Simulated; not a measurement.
**IrO: magnetic states**

The task, for IrO: relax the cell, then find which magnetic order is lowest.

Computed with an electronic-structure code (DFT PBE, scalar-relativistic, plane waves, PAW for the base; runs at other levels say so in their headings and inputs, unless a step's input says otherwise).

2 further runs of the same task are left out: 1 for a known fault of the program, 1 that didn't finish.

**1. The system as given**

It takes space group P6_3/mmc (No. 194, hexagonal). The conventional cell has a = 2.920 Å, b = 2.920 Å, c = 4.526 Å, α = 90.00°, β = 90.00°, γ = 120.00°. Around Ir (site symmetry -3m) lie 6 O at 2.03 Å and 2 Ir at 2.26 Å. O (site symmetry -6m2) is surrounded by 6 Ir at 2.03 Å.

Coordinates:

```
CELL_PARAMETERS angstrom
2.92018 0.00000 0.00000
-1.46009 2.52895 0.00000
0.00000 0.00000 4.52629
ATOMIC_POSITIONS crystal
Ir 0.00000 0.00000 0.00000
Ir 0.00000 0.00000 0.50000
O 0.33333 0.66667 0.25000
O 0.66667 0.33333 0.75000
```

This is a hypothetical structure, made by putting the elements on a prototype's sites.

**2. A first look at the start**

Contents of input.yaml:

```yaml
crystal:
  lattice:
    - [2.9201847343, 0.0, 0.0]
    - [-1.4600923672, 2.5289541637, 0.0]
    - [0.0, 0.0, 4.5262863382]
  atoms:
    - { symbol: Ir, position: [0.0, 0.0, 0.0], spin: 1.0 }
    - { symbol: Ir, position: [0.0, 0.0, 0.5], spin: 1.0 }
    - { symbol: O, position: [0.3333333333, 0.6666666667, 0.25] }
    - { symbol: O, position: [0.6666666667, 0.3333333333, 0.75] }
basis:
  ecutwfc: 420
kpoints:
  mp_grid: { grid: [6, 6, 4] }
hamiltonian:
  xc: pbe
scf:
  occupations: { method: gaussian, width: 0.1 }
  lower_state_search: "off"
output:
  forces: true
  stress: true
  eigenvalues: true
  populations: true
magnetization:
  spin_polarized: true
```

Run with:

```bash
> dft run input.yaml --threads 1 --pin off --max-ram 2560MiB --backend cpu --events-out ev --progress --plain --runs-dir out
```

What it wrote (excerpt; [...] marks lines left out):

```text
[...]
SCF converged after 15 iterations
Magnetization: -0.0000 μB (23.0000 up, 23.0000 down)
Absolute magnetization: 0.0000 μB (∫|ρ↑−ρ↓|, with the PAW one-centre terms)
Spin contamination: 0.0000 ħ² per cell (⟨S²⟩ above its minimum at these occupations)
Per-site moments (μB) at R_I (Å): [(-6.546015416828854e-7, 0.8375829729128228), (-6.546015416755526e-7, 0.8375829729128228), (1.43400542049966e-7, 0.8375829729128228), (1.434005421831683e-7, 0.837582972912823)]
Free energy (F): -24990.151761 eV
[...]
E sigma→0 (E₀):  -24990.145937 eV
Entropy (-TS):   -0.011649 eV (-2.912 meV/atom)
Fermi energy:    28.401300 eV
[...]
--- Forces (eV/Å), atoms counted from 1 ---
  atom   1  Ir     0.00000000     0.00000000    -0.00000000
  atom   2  Ir     0.00000000     0.00000000     0.00000000
  atom   3  O      0.00000000    -0.00000000     0.00000000
  atom   4  O      0.00000000     0.00000000     0.00000000
[...]
--- Stress (GPa, compression-positive) ---
      162.598735       0.000000       0.000000
       -0.000000     162.598735       0.000000
        0.000000       0.000000     278.921225
  P = ⅓ Tr σ = 201.3729 GPa (2013.729 kbar)
--- Band table (eV; the first three rows and the last of 42) ---
[...]
--- Löwdin populations: 4 sites ---
  site symbol       q [e]    m [muB]
     0     Ir     16.2472    -0.0000
     1     Ir     16.2472    -0.0000
     2      O      6.6294     0.0000
     3      O      6.6294     0.0000
  spilling = 0.005369 (of n_electrons = 46.000000)
```

Run time: 2.2 s. Hardware: 1 thread of Intel Xeon 6975P-C (Granite Rapids), shared host; peak memory 0.36 GiB.

Per atom:

```csv
atom,Löwdin electrons
Ir1,16.25
Ir2,16.25
O3,6.63
O4,6.63
```

The Löwdin counts miss 0.25 of the 46 electrons, which the atomic orbitals do not span, so they are no charges.

The probe gives pressure 201.4 GPa, largest force 0.00 eV/Å, gap on this mesh none (metal). Stress or forces are large, so a loose relaxation on a coarse mesh comes first.

**3. A loose first relaxation**

Contents of input.yaml:

```yaml
crystal:
  lattice:
    - [2.9201847343, 0.0, 0.0]
    - [-1.4600923672, 2.5289541637, 0.0]
    - [0.0, 0.0, 4.5262863382]
  atoms:
    - { symbol: Ir, position: [0.0, 0.0, 0.0] }
    - { symbol: Ir, position: [0.0, 0.0, 0.5] }
    - { symbol: O, position: [0.3333333333, 0.6666666667, 0.25] }
    - { symbol: O, position: [0.6666666667, 0.3333333333, 0.75] }
basis:
  ecutwfc: 420
kpoints:
  mp_grid: { grid: [6, 6, 4] }
hamiltonian:
  xc: pbe
scf:
  occupations: { method: gaussian, width: 0.1 }
output:
  forces: true
  stress: true
  eigenvalues: true
relax:
  adjacent_minimum: "off"
  f_tol: 0.05
  max_steps: 80
  cell: { stress_tol: 0.5 }
```

Run with:

```bash
> dft run input.yaml --threads 1 --pin off --max-ram 2560MiB --backend cpu --events-out ev --progress --plain --runs-dir out
```

What it wrote:

```text
Warning: RAYON_NUM_THREADS=1 ignored (pool sized by the plan → 1); use --threads N
Engine: dft, x86_64-unknown-linux-gnu
Pseudopotentials: kind: paw
Pseudopotential: Ir, paw, valence charge 17, recommended cutoff 420 eV (normal), Ir.paw
Pseudopotential: O, paw, valence charge 6, recommended cutoff 420 eV (normal), O.paw
Functional definition: PBE
  parameter kappa = 0.804
  parameter beta = 0.06672455060314922
  exchange = pbe_x(kappa = kappa, mu = beta*pi^2/3)
  correlation = pbe_c(beta = beta)
Crystal: 4 atoms, lattice volume = 33.427 Å³
Basis set: ecut = 420 eV, 627 PW (Γ), exchange–correlation on 40×40×64 points (8 copies of the dense FFT grid, shifted against one another)
Bands: 28, of which v1, the nominal top of the filled ones, is band 23 counted from 1 (22 counted from 0)
Symmetry: 24 space group operations
Space group: P63/mmc (ITA 194), of the structure as read, at distance tolerance 3.2e-5 Å
k-points: 21 of 144
Non-local potential: Ir, projectors of the file, l = 0: 3, l = 1: 2, l = 2: 2, l = 3: 1
Non-local potential: O, projectors of the file, l = 0: 2, l = 1: 2, l = 2: 1
PAW form: soft (Blöchl's): semilocal exchange-correlation on the pseudo side does not see the compensation charge
PAW one-centre angular grid: Ir, 590 points (default); XC on 64 Gauss nodes
PAW one-centre angular grid: O, 110 points (default); XC on 64 Gauss nodes
Initial density: superposition of atomic densities (neutral atoms: chi_scale 0, normalization atom), corrected by the library's trained network
Initial wavefunctions: pseudopotential atomic-orbital guess
Functional: x = pbe(κ = 0.804, μ = 0.2195149727645171), c = pbe(β = 0.06672455060314922)
SCF iter   1: F=—  HF=-24990.176169 eV  |F-HF|=—  |Δ(HF+E_count)|=         —  Δρ=3.75e-2  dr2=1.29e-1  ethr=1.77e-3  ⟨swp⟩=5.4  Hψ=2336  notcnv=0
preconditioner: auto → Kerker (q_TF=auto, 2.877 Å⁻¹)  [metal: Δε(μ)=0.020 eV  Ē_g=11.964 eV  σ=0.100 eV  W_gap=0.11  n_scr=22 (ndim 8)  ℏωp=35.2 eV  f_vac=0.000  D(μ)=2.71/eV (n_scr^D=34)]
SCF iter   2: F=—  HF=-24990.161784 eV  |F-HF|=—  |Δ(HF+E_count)|=   1.44e-2  Δρ=1.98e-2  dr2=4.10e-2  ethr=2.81e-4  ⟨swp⟩=1.0  Hψ=756  notcnv=0
SCF iter   3: F=—  HF=-24990.151673 eV  |F-HF|=—  |Δ(HF+E_count)|=   1.01e-2  Δρ=2.21e-3  dr2=1.11e-3  ethr=8.91e-5  ⟨swp⟩=1.0  Hψ=594  notcnv=0
SCF iter   4: F=—  HF=-24990.151825 eV  |F-HF|=—  |Δ(HF+E_count)|=   1.52e-4  Δρ=4.54e-4  dr2=4.35e-5  ethr=2.41e-6  ⟨swp⟩=2.1  Hψ=807  notcnv=0
SCF iter   5: F=—  HF=-24990.151760 eV  |F-HF|=—  |Δ(HF+E_count)|=   6.42e-5  Δρ=8.48e-5  dr2=1.61e-6  ethr=9.46e-8  ⟨swp⟩=2.2  Hψ=858  notcnv=0
SCF iter   6: F=—  HF=-24990.151761 eV  |F-HF|=—  |Δ(HF+E_count)|=   8.68e-7  Δρ=2.14e-5  dr2=1.06e-7  ethr=2.17e-10  ⟨swp⟩=6.8  Hψ=2644  notcnv=0
SCF iter   7: F=-24990.151761 eV  HF=-24990.151761 eV  |F-HF|=1.75e-10  |Δ(HF+E_count)|=   3.71e-8  Δρ=5.10e-6  dr2=8.35e-9  ethr=2.17e-10  ⟨swp⟩=4.0  Hψ=1917  notcnv=0
SCF 1 converged in 7 iterations: F = -24990.151761 eV  dr2 = 8.35e-9
relax step   1: F+E_penalty+E_count = -24990.15176122 eV  Δ(F+E_penalty+E_count) = +0.000e0 eV  max|allowed force component| = 3.238e-17 eV/Å  Δτ_max = 0.0000 Å  P = +201.373 GPa  Ω = 33.427 Å³  (7 SCF iters, dr2 threshold 1.00e-7 eV, accepted)
Crystal: 4 atoms, lattice volume = 37.058 Å³
Basis set: ecut = 420 eV, 711 PW (Γ), exchange–correlation on 40×40×64 points (8 copies of the dense FFT grid, shifted against one another)
Initial density: handed on by an earlier stage of this run
Initial wavefunctions: those handed on with the density
iter 1 solved again at ethr=2.61e-4 eV; its pass at ethr=3.10e-3 eV (dr2=1.20e-1 eV) is discarded
SCF iter   1: F=—  HF=-24993.892659 eV  |F-HF|=—  |Δ(HF+E_count)|=         —  Δρ=1.80e-2  dr2=1.24e-1  ethr=2.61e-4  ⟨swp⟩=1.0  Hψ=2807  notcnv=0
preconditioner: auto → Kerker (q_TF=auto, 2.828 Å⁻¹)  [metal: Δε(μ)=0.019 eV  Ē_g=10.809 eV  σ=0.100 eV  W_gap=0.11  n_scr=22 (ndim 8)  ℏωp=33.4 eV  f_vac=0.000  D(μ)=4.62/eV (n_scr^D=66)]
SCF iter   2: F=—  HF=-24993.867788 eV  |F-HF|=—  |Δ(HF+E_count)|=   2.49e-2  Δρ=9.82e-3  dr2=4.11e-2  ethr=2.61e-4  ⟨swp⟩=1.1  Hψ=590  notcnv=0
SCF iter   3: F=—  HF=-24993.856250 eV  |F-HF|=—  |Δ(HF+E_count)|=   1.15e-2  Δρ=2.17e-3  dr2=1.71e-3  ethr=8.93e-5  ⟨swp⟩=2.8  Hψ=1029  notcnv=0
SCF iter   4: F=—  HF=-24993.856261 eV  |F-HF|=—  |Δ(HF+E_count)|=   1.10e-5  Δρ=4.85e-4  dr2=4.56e-5  ethr=3.72e-6  ⟨swp⟩=2.8  Hψ=934  notcnv=0
SCF iter   5: F=—  HF=-24993.856240 eV  |F-HF|=—  |Δ(HF+E_count)|=   2.10e-5  Δρ=1.26e-4  dr2=4.61e-6  ethr=9.91e-8  ⟨swp⟩=2.0  Hψ=834  notcnv=0
SCF iter   6: F=-24993.856244 eV  HF=-24993.856244 eV  |F-HF|=7.79e-9  |Δ(HF+E_count)|=   4.25e-6  Δρ=3.27e-5  dr2=3.65e-7  ethr=8.70e-10  ⟨swp⟩=3.9  Hψ=2539  notcnv=0
SCF 2 converged in 6 iterations: F = -24993.856244 eV  dr2 = 3.65e-7
relax step   2: F+E_penalty+E_count = -24993.85624383 eV  Δ(F+E_penalty+E_count) = -3.704e0 eV  max|allowed force component| = 1.180e-16 eV/Å  Δτ_max = 0.0000 Å  P = +111.297 GPa  Ω = 37.058 Å³  energy of the carried Pulay correction = -1.543e-2 eV  (6 SCF iters, dr2 threshold 4.00e-7 eV, accepted)
Crystal: 4 atoms, lattice volume = 41.192 Å³
Basis set: ecut = 420 eV, 785 PW (Γ), exchange–correlation on 40×40×64 points (8 copies of the dense FFT grid, shifted against one another)
iter 1 solved again at ethr=2.24e-4 eV; its pass at ethr=3.10e-3 eV (dr2=1.03e-1 eV) is discarded
SCF iter   1: F=—  HF=-24995.978248 eV  |F-HF|=—  |Δ(HF+E_count)|=         —  Δρ=1.49e-2  dr2=1.04e-1  ethr=2.24e-4  ⟨swp⟩=1.0  Hψ=2759  notcnv=0
preconditioner: auto → Kerker (q_TF=auto, 2.779 Å⁻¹)  [metal: Δε(μ)=0.044 eV  Ē_g=9.728 eV  σ=0.100 eV  W_gap=0.23  n_scr=22 (ndim 8)  ℏωp=31.7 eV  f_vac=0.000  D(μ)=4.33/eV (n_scr^D=54)]
SCF iter   2: F=—  HF=-24995.958279 eV  |F-HF|=—  |Δ(HF+E_count)|=   2.00e-2  Δρ=8.41e-3  dr2=3.68e-2  ethr=2.24e-4  ⟨swp⟩=1.0  Hψ=588  notcnv=0
SCF iter   3: F=—  HF=-24995.948957 eV  |F-HF|=—  |Δ(HF+E_count)|=   9.32e-3  Δρ=1.82e-3  dr2=1.14e-3  ethr=8.00e-5  ⟨swp⟩=2.3  Hψ=838  notcnv=0
SCF iter   4: F=—  HF=-24995.949143 eV  |F-HF|=—  |Δ(HF+E_count)|=   1.86e-4  Δρ=4.65e-4  dr2=8.43e-5  ethr=2.47e-6  ⟨swp⟩=2.6  Hψ=1048  notcnv=0
SCF iter   5: F=—  HF=-24995.949354 eV  |F-HF|=—  |Δ(HF+E_count)|=   2.10e-4  Δρ=1.39e-4  dr2=7.21e-6  ethr=1.83e-7  ⟨swp⟩=2.4  Hψ=821  notcnv=0
SCF iter   6: F=—  HF=-24995.949360 eV  |F-HF|=—  |Δ(HF+E_count)|=   6.12e-6  Δρ=3.13e-5  dr2=4.06e-7  ethr=1.57e-8  ⟨swp⟩=2.0  Hψ=832  notcnv=0
SCF iter   7: F=-24995.949360 eV  HF=-24995.949360 eV  |F-HF|=9.46e-11  |Δ(HF+E_count)|=   1.49e-7  Δρ=5.36e-6  dr2=6.98e-9  ethr=8.70e-10  ⟨swp⟩=4.7  Hψ=2104  notcnv=0
SCF 3 converged in 7 iterations: F = -24995.949360 eV  dr2 = 6.98e-9
relax step   3: F+E_penalty+E_count = -24995.94935981 eV  Δ(F+E_penalty+E_count) = -2.093e0 eV  max|allowed force component| = 1.110e-16 eV/Å  Δτ_max = 0.0000 Å  P = +49.188 GPa  Ω = 41.192 Å³  energy of the carried Pulay correction = -3.117e-2 eV  (7 SCF iters, dr2 threshold 4.00e-7 eV, accepted)
[... from here on, the SCF cycles and remarks between the steps are left out ...]
relax step   4: F+E_penalty+E_count = -24996.71598961 eV  Δ(F+E_penalty+E_count) = -7.666e-1 eV  max|allowed force component| = 8.327e-17 eV/Å  Δτ_max = 0.0000 Å  P = +5.663 GPa  Ω = 45.803 Å³  energy of the carried Pulay correction = -4.682e-2 eV  (6 SCF iters, dr2 threshold 4.00e-7 eV, accepted)
relax step   5: F+E_penalty+E_count = -24996.73129876 eV  Δ(F+E_penalty+E_count) = -1.531e-2 eV  max|allowed force component| = 7.633e-17 eV/Å  Δτ_max = 0.0000 Å  P = +0.640 GPa  Ω = 46.421 Å³  energy of the carried Pulay correction = -4.880e-2 eV  (6 SCF iters, dr2 threshold 4.00e-7 eV, accepted)
relax step   6: F+E_penalty+E_count = -24996.73434181 eV  Δ(F+E_penalty+E_count) = -3.043e-3 eV  max|allowed force component| = 4.857e-17 eV/Å  Δτ_max = 0.0000 Å  P = +0.371 GPa  Ω = 46.300 Å³  energy of the carried Pulay correction = -4.845e-2 eV  (6 SCF iters, dr2 threshold 4.00e-7 eV, accepted)
relax step   7: F+E_penalty+E_count = -24996.73429026 eV  Δ(F+E_penalty+E_count) = +5.155e-5 eV  max|allowed force component| = 1.110e-16 eV/Å  Δτ_max = 0.0000 Å  P = +0.000 GPa  Ω = 46.340 Å³  energy of the carried Pulay correction = -4.858e-2 eV  (6 SCF iters, dr2 threshold 4.00e-7 eV, accepted)
relax step   8: F+E_penalty+E_count = -24997.06010524 eV  Δ(F+E_penalty+E_count) = -3.258e-1 eV  max|allowed force component| = 6.939e-17 eV/Å  Δτ_max = 0.0000 Å  P = +8.860 GPa  Ω = 46.340 Å³  stress off target by 1.28e1 GPa  SCF on the basis re-selected at this cell (its energy is not comparable with the rows above)  (6 SCF iters)
relax step   9: F+E_penalty+E_count = -24997.10268790 eV  Δ(F+E_penalty+E_count) = -4.258e-2 eV  max|allowed force component| = 9.483e-17 eV/Å  Δτ_max = 0.0000 Å  P = +2.066 GPa  Ω = 47.530 Å³  energy of the carried Pulay correction = -4.486e-3 eV  (6 SCF iters, dr2 threshold 4.00e-7 eV, accepted)
relax step  10: F+E_penalty+E_count = -24997.10544402 eV  Δ(F+E_penalty+E_count) = -2.756e-3 eV  max|allowed force component| = 8.327e-17 eV/Å  Δτ_max = 0.0000 Å  P = -0.123 GPa  Ω = 47.850 Å³  energy of the carried Pulay correction = -5.879e-3 eV  (6 SCF iters, dr2 threshold 4.00e-7 eV, accepted)
Basis set: ecut = 420 eV, 955 PW (Γ), exchange–correlation on 48×48×80 points (8 copies of the dense FFT grid, shifted against one another)
iter 1 solved again at ethr=6.52e-8 eV; its pass at ethr=3.10e-3 eV (dr2=3.00e-5 eV) is discarded
SCF iter   1: F=—  HF=-24997.111307 eV  |F-HF|=—  |Δ(HF+E_count)|=         —  Δρ=3.60e-4  dr2=7.59e-6  ethr=6.52e-8  ⟨swp⟩=3.2  Hψ=3632  notcnv=0
preconditioner: auto → Kerker (q_TF=auto, 2.710 Å⁻¹)  [metal: Δε(μ)=0.033 eV  Ē_g=8.309 eV  σ=0.100 eV  W_gap=0.18  n_scr=22 (ndim 8)  ℏωp=29.4 eV  f_vac=0.000  D(μ)=4.86/eV (n_scr^D=66)]
SCF iter   2: F=—  HF=-24997.111380 eV  |F-HF|=—  |Δ(HF+E_count)|=   7.28e-5  Δρ=1.79e-4  dr2=1.42e-6  ethr=1.65e-8  ⟨swp⟩=2.3  Hψ=788  notcnv=0
SCF iter   3: F=—  HF=-24997.111395 eV  |F-HF|=—  |Δ(HF+E_count)|=   1.44e-5  Δρ=2.39e-5  dr2=7.50e-8  ethr=3.09e-9  ⟨swp⟩=2.0  Hψ=844  notcnv=0
iter 4 did not close the SCF: its close was put off for the readings that it lacked (scf_convergence_deferred on its scf_iter line)
SCF iter   4: F=-24997.111395 eV  HF=-24997.111395 eV  |F-HF|=3.13e-10  |Δ(HF+E_count)|=   2.77e-7  Δρ=1.27e-6  dr2=3.49e-10  ethr=1.63e-10  ⟨swp⟩=2.2  Hψ=763  notcnv=0
iter 5 did not close the SCF: its close was put off for the readings that it lacked (scf_convergence_deferred on its scf_iter line)
SCF iter   5: F=-24997.111395 eV  HF=-24997.111395 eV  |F-HF|=2.91e-11  |Δ(HF+E_count)|=  3.38e-10  Δρ=3.57e-7  dr2=6.79e-11  ethr=1.00e-12  ⟨swp⟩=2.2  Hψ=935  notcnv=0
SCF iter   6: F=-24997.111395 eV  HF=-24997.111395 eV  |F-HF|=1.09e-11  |Δ(HF+E_count)|=  5.09e-11  Δρ=1.02e-7  dr2=5.29e-12  ethr=1.00e-12  ⟨swp⟩=2.0  Hψ=1434  notcnv=0
SCF 11 converged in 6 iterations: F = -24997.111395 eV  dr2 = 5.29e-12
relax step  11: F+E_penalty+E_count = -24997.11139491 eV  Δ(F+E_penalty+E_count) = -5.951e-3 eV  max|allowed force component| = 1.434e-16 eV/Å  Δτ_max = 0.0000 Å  P = -0.120 GPa  Ω = 47.850 Å³  stress off target by 1.59e-1 GPa  SCF on the basis re-selected at this cell (its energy is not comparable with the rows above)  (6 SCF iters)
basis re-selected at this cell: Δ(F+E_penalty+E_count) = -5.951e-3 eV, ΔP = +0.003 GPa vs the last step (what re-selecting the basis moved, of the pressure what is left beyond the Pulay correction that the steps carried, after the strain that the cell walked since its last selection, with what the two solves' SCF thresholds leave and, on support functions, any second-order correction that the steps lacked; it is no measure of the basis error at this ecutwfc). The dense FFT grid was sized anew with the basis: this SCF ran on 24×24×40 points, the steps before it on 24×24×36, so part of this shift can come from that change (see relax.cell in the input reference). This SCF's stress stands 1.59e-1 GPa from its target on what of the cell is left free (relax.cell.stress_tol is 5.00e-1 GPa) and its largest allowed force component is 1.43e-16 eV/Å (relax.f_tol is 5.00e-2 eV/Å): within both
SCF converged after 6 iterations
Free energy (F): -24997.111395 eV
Harris-Foulkes:  -24997.111395 eV  (|F-HF|=1.09e-11)
Internal energy: -24997.087112 eV  (E = F + TS)
E sigma→0 (E₀):  -24997.099254 eV
Entropy (-TS):   -0.024283 eV (-6.071 meV/atom)
Fermi energy:    17.371340 eV
--- Per-component energies (eV) ---
  E_band       = -337.354117
  E_kinetic    = 1593.650427
  E_local      = -3246.593765  (includes V_loc(G=0)·N_el)
  E_nonlocal   = 245.253360
  E_hartree    = 1193.199599
  E_xc         = -678.550144
  E_vxc        = -781.780180  (∫ρ·V_xc dr)
  E_paw        = -18761.973949  (= ΣΔE_a)
  E_vpaw       = -534.287951  (= ΣTr[D̂ρ^β])
  E_aug_tail   = 0.004747  (compensation charges beyond the density's cutoff)
  E_ewald      = -5342.077388
  E_smearing   = -0.024283  (= −TS)
  E_closure    = 0.000000  (closes the sum)
  Σ components = -24997.111395   (vs F -24997.111395, Δ=0.00e0)
--- Forces (eV/Å), atoms counted from 1 ---
  atom   1  Ir     0.00000000     0.00000000     0.00000000
  atom   2  Ir    -0.00000000    -0.00000000     0.00000000
  atom   3  O     -0.00000000     0.00000000     0.00000000
  atom   4  O      0.00000000    -0.00000000     0.00000000
  max |Σ_I F_I| component: 1.85e-17 eV/Å
--- Stress (GPa, compression-positive) ---
       -0.101289      -0.000000       0.000000
        0.000000      -0.101289       0.000000
        0.000000       0.000000      -0.158598
  P = ⅓ Tr σ = -0.1204 GPa (-1.204 kbar)
--- Band table (eV; the first three rows and the last of 21) ---
  k-point 0: bands = ["-74.6960", "-74.6723", "-32.0659", "-31.6202", "-31.4697", "-31.4697", "-31.4271", "-31.4271", "-3.2348", "-2.2710", "8.5737", "10.5382", "10.5382", "12.2113", "12.8835", "13.0716", "13.0716", "14.7199", "14.7199", "15.1329", "15.1329", "15.5716", "17.1488", "17.1488", "18.1721", "19.0452", "19.0452", "21.5219"]
  k-point 1: bands = ["-74.6926", "-74.6758", "-32.0021", "-31.6870", "-31.4634", "-31.4634", "-31.4333", "-31.4333", "-3.1027", "-2.4231", "8.9809", "10.7773", "10.7773", "11.5245", "12.4134", "12.4134", "13.1745", "14.9374", "14.9374", "15.6271", "15.6271", "16.7181", "17.0172", "17.0797", "17.0797", "18.6790", "18.6790", "20.4001"]
  k-point 2: bands = ["-74.6842", "-74.6842", "-31.8460", "-31.8460", "-31.4484", "-31.4484", "-31.4484", "-31.4484", "-2.7727", "-2.7727", "10.0776", "10.0776", "11.4525", "11.4525", "11.4525", "11.4525", "14.8271", "14.8271", "15.4678", "15.4678", "15.4678", "15.4678", "17.7676", "17.7676", "17.7676", "17.7676", "18.6154", "18.6154"]
  k-point 20: bands = ["-74.6798", "-74.6798", "-31.8286", "-31.8286", "-31.5232", "-31.5232", "-31.5213", "-31.5213", "-2.3508", "-2.3508", "10.0472", "10.0472", "10.5930", "10.5930", "10.7978", "10.7978", "15.4145", "15.4145", "15.8115", "15.8115", "16.7314", "16.7314", "16.7726", "16.7726", "19.5385", "19.5385", "22.9610", "22.9610"]
--- Relaxed structure (9 steps of the walk, 9 accepted, 2 SCFs on fresh bases) ---
  F+E_penalty+E_count = -24997.11139491 eV   max|allowed force component| = 1.434e-16 eV/Å   (the final SCF, on the basis selected at the relaxed cell)
  cell:  # Å, volume = 47.8505 Å³
    - [3.194703477527068, 3.15813115110083e-11, 0.0]
    - [-1.5973517387908844, 2.7666943690811387, 0.0]
    - [0.0, 0.0, 5.413702530085723]
  atoms:
    - { symbol: Ir, position: [-1.2949281029626e-34, 1.1517481457949393e-34, 2.39343141987044e-35] }
    - { symbol: Ir, position: [-8.105150623067992e-35, 1.1140671905249708e-34, 0.49999999999999994] }
    - { symbol: O, position: [0.3333333333333333, 0.6666666666666666, 0.24999999999999997] }
    - { symbol: O, position: [0.6666666666666665, 0.33333333333333326, 0.75] }
```

Run time: 8.6 s. Hardware: 1 thread of Intel Xeon 6975P-C (Granite Rapids), shared host; peak memory 0.38 GiB.

Step by step:

```
step  energy from step 1 (eV/cell)  largest force component (eV/Å)  pressure (GPa)  volume (Å³)
   1                        0.0000                          0.0000          201.37        33.43
   2                       -3.7045                          0.0000          111.30        37.06
   3                       -5.7976                          0.0000           49.19        41.19
   4                       -6.5642                          0.0000            5.66        45.80
   5                       -6.5795                          0.0000            0.64        46.42
   6                       -6.5826                          0.0000            0.37        46.30
   7                       -6.5825                          0.0000            0.00        46.34
   8                       -6.9083                          0.0000            8.86        46.34
   9                       -6.9509                          0.0000            2.07        47.53
  10                       -6.9537                          0.0000           -0.12        47.85
  11                       -6.9596                          0.0000           -0.12        47.85
```

Step 1 is the start. Steps 8, 11 each repeat the geometry before them on a plane-wave basis chosen anew, so the energy can jump there without any move.

|  | before | after | change |
| --- | --- | --- | --- |
| a (Å) | 2.920 | 3.195 | +9.4 % |
| b (Å) | 2.920 | 3.195 | +9.4 % |
| c (Å) | 4.526 | 5.414 | +19.6 % |
| volume (Å³/atom) | 8.36 | 11.96 | +43.2 % |
| shortest distance (Å) | 2.031 | 2.288 | +12.7 % |
| space group (0.01 Å) | P6_3/mmc | P6_3/mmc | same |

Forces and stress were held to the start's 24 operations: a distortion of lower symmetry was not tested.

(Part 1 of 4 ends here.)
